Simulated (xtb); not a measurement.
**GFN1-xTB run of C3H7FGe (SMILES F/C=C/[CH2][GeH3])**

Aim: the vertical ionisation energy of C3H7FGe at GFN1-xTB, from 2 runs. 

The results are computed with xtb 6.7.1.

14 further runs of the same task are left out: 14 set aside as unsound or not needed.

## Step 1: The structure to begin with

The species is C3H7FGe (12 atoms), meant as a singlet with charge 0. SMILES: `F/C=C/[CH2][GeH3]`. Geometry: a GFN2-xTB relaxation, a rough one for these elements and not checked as a minimum. This is one conformer, not always the lowest.

Bond lengths: F1–C2 1.347 Å, C2–C3 1.319 Å, C3–C4 1.484 Å, C4–Ge5 1.986 Å, C2–H6 1.081 Å, C3–H7 1.082 Å, C4–H8 1.092 Å, C4–H9 1.090 Å, Ge5–H10 1.494 Å, Ge5–H11 1.493 Å, Ge5–H12 1.496 Å. Some angles: F1–C2–C3 121.7°, C2–C3–C4 123.7°, C3–C4–Ge5 111.0°, F1–C2–H6 112.0°, C3–C2–H6 126.3°, C2–C3–H7 119.1°, C4–C3–H7 117.2°, C3–C4–H8 109.8°, C3–C4–H9 110.6°, Ge5–C4–H8 108.3°.

## Step 2: Energy and forces at GFN1-xTB

xcontrol

```
$chrg 0
$spin 0
$end
```

geom.xyz

```xyz
12

F     -1.87276     0.23441     2.58419
C     -0.78696    -0.12325     1.87137
C     -0.85905    -0.37797     0.57875
C      0.31126    -0.75184    -0.25346
Ge     0.82105     0.73244    -1.47029
H      0.10041    -0.17778     2.48544
H     -1.81347    -0.29011     0.07756
H      0.06900    -1.62539    -0.86167
H      1.16408    -1.00527     0.37709
H     -0.34446     1.16707    -2.29703
H      1.29819     1.91362    -0.69242
H      1.91272     0.30406    -2.39953
```

On the command line:

```console
xtb --grad --input xcontrol --gfn 1 -- geom.xyz > run.log 2> xtb.err
```

The program printed:

```text
* xtb version 6.7.1
[...]
          :  # basis functions                  40          :
[...]
          :  # electrons                        30          :
[...]
          :  Hamiltonian                  GFN1-xTB          :
[...]
          :  net charge                          0          :
          :  unpaired electrons                  0          :
[...]
   *** convergence criteria satisfied after 12 iterations ***
[...]
         ::                     SUMMARY                     ::
         :::::::::::::::::::::::::::::::::::::::::::::::::::::
         :: total energy             -16.880277730688 Eh    ::
         :: gradient norm              0.018647710066 Eh/a0 ::
         :: HOMO-LUMO gap              4.624462241670 eV    ::
         ::.................................................::
         :: SCC energy               -17.050728757959 Eh    ::
         :: -> electrostatic           0.036124653581 Eh    ::
         :: repulsion energy           0.174311562548 Eh    ::
         :: dispersion energy         -0.003860535277 Eh    ::
         :: halogen bond corr.         0.000000000000 Eh    ::
         :: add. restraining           0.000000000000 Eh    ::
         :: total charge              -0.000000000000 e     ::
         :::::::::::::::::::::::::::::::::::::::::::::::::::::
[...]
        15        2.0000           -0.4319705             -11.7545 (HOMO)
        16                         -0.2620247              -7.1301 (LUMO)
[...]
     #   Z sym  total        # sym  WBO       # sym  WBO       # sym  WBO
 ---------------------------------------------------------------------------
     1   9 F    1.081 --     2 C    0.944
     2   6 C    3.867 --     3 C    1.859     6 H    0.961     1 F    0.944
     3   6 C    3.992 --     2 C    1.859     4 C    1.036     7 H    0.953
     4   6 C    3.983 --     3 C    1.036     5 Ge   0.957     9 H    0.940
                             8 H    0.928
     5  32 Ge   3.931 --     4 C    0.957    10 H    0.917    11 H    0.916
                            12 H    0.914
     6   1 H    1.009 --     2 C    0.961
     7   1 H    0.998 --     3 C    0.953
     8   1 H    1.002 --     4 C    0.928
     9   1 H    0.999 --     4 C    0.940
    10   1 H    0.996 --     5 Ge   0.917
    11   1 H    0.996 --     5 Ge   0.916
[...]
          | TOTAL ENERGY              -16.880277730688 Eh   |
          | GRADIENT NORM               0.018647710066 Eh/α |
          | HOMO-LUMO GAP               4.624462241670 eV   |
           -------------------------------------------------
[...]
```

Standard error:

```text
normal termination of xtb
```

Run time: 0.033 s. Hardware: 1 thread of Intel Xeon Platinum 8375C at 2.90GHz (Ice Lake), shared host.

## Step 3: The doublet cation

.CHRG

```
1
```

.UHF

```
1
```

in.coord

```
$coord angs
    -1.8727600     0.2344100     2.5841900  F
    -0.7869600    -0.1232500     1.8713700  C
    -0.8590500    -0.3779700     0.5787500  C
     0.3112600    -0.7518400    -0.2534600  C
     0.8210500     0.7324400    -1.4702900  Ge
     0.1004100    -0.1777800     2.4854400  H
    -1.8134700    -0.2901100     0.0775600  H
     0.0690000    -1.6253900    -0.8616700  H
     1.1640800    -1.0052700     0.3770900  H
    -0.3444600     1.1670700    -2.2970300  H
     1.2981900     1.9136200    -0.6924200  H
     1.9127200     0.3040600    -2.3995300  H
$end
```

On the command line:

```console
xtb in.coord --grad --gfn1 -P 1 > out.txt 2> xtb.err
```

The program printed, shortened:

```text
* xtb version 6.7.1
[...]
[WARNING] Please study the warnings concerning your input carefully
-1- prog_main_parseArguments: The use of '--gfn1' is discouraged, please use '--gfn 1' next time
########################################################################
[...]
          :  # basis functions                  40          :
[...]
          :  # electrons                        29          :
[...]
          :  Hamiltonian                  GFN1-xTB          :
[...]
          :  net charge                          1          :
          :  unpaired electrons                  1          :
[...]
   *** convergence criteria satisfied after 11 iterations ***
[...]
         ::                     SUMMARY                     ::
         :::::::::::::::::::::::::::::::::::::::::::::::::::::
         :: total energy             -16.342194656249 Eh    ::
         :: gradient norm              0.114548712265 Eh/a0 ::
         :: HOMO-LUMO gap              4.525923054853 eV    ::
         ::.................................................::
         :: SCC energy               -16.512645683520 Eh    ::
         :: -> electrostatic           0.141660753184 Eh    ::
         :: repulsion energy           0.174311562548 Eh    ::
         :: dispersion energy         -0.003860535277 Eh    ::
         :: halogen bond corr.         0.000000000000 Eh    ::
         :: add. restraining           0.000000000000 Eh    ::
         :: total charge               1.000000000000 e     ::
         :::::::::::::::::::::::::::::::::::::::::::::::::::::
[...]
        15        1.0001           -0.6431268             -17.5004 (HOMO)
        16                         -0.4768022             -12.9744 (LUMO)
[...]
          | TOTAL ENERGY              -16.342194656249 Eh   |
          | GRADIENT NORM               0.114548712265 Eh/α |
          | HOMO-LUMO GAP               4.525923054853 eV   |
           -------------------------------------------------
[...]
```

Standard error:

```text
normal termination of xtb
```

Wall time 0.033 s (1 thread of Intel Xeon Platinum 8375C at 2.90GHz (Ice Lake), shared host).

## Step 4: Outcome

Level: GFN1-xTB.

```
                                          quantity          value
                     singlet C3H7FGe: total energy   -16.88028 Eh
                    singlet C3H7FGe: dipole moment         1.95 D
                      singlet C3H7FGe: HOMO energy      -11.75 eV
                      singlet C3H7FGe: LUMO energy       -7.13 eV
                    singlet C3H7FGe: HOMO–LUMO gap        4.62 eV
                singlet C3H7FGe: dispersion energy  -10.14 kJ/mol
         singlet C3H7FGe: largest force on an atom     0.473 eV/Å
                      doublet cation: total energy   -16.34219 Eh
       doublet cation: HOMO energy (partly filled)      -17.50 eV
                       doublet cation: LUMO energy      -12.97 eV
                 doublet cation: dispersion energy  -10.14 kJ/mol
          doublet cation: largest force on an atom     3.471 eV/Å
vertical ionisation energy (to the doublet cation)      14.642 eV
```

What this shows: The vertical ionisation energy comes to 14.64 eV (1413 kJ/mol). The largest force (singlet C3H7FGe) is 0.47 eV/Å: the shape isn't a stationary point for this species at this level. xTB total energies overstate such differences by several eV unless an empirical shift is taken off; none is applied here. Mulliken charges (singlet C3H7FGe) run from -0.25 on F1 to +0.20 on C2. Mulliken charges (doublet cation) run from -0.14 on F1 to +0.36 on Ge5.
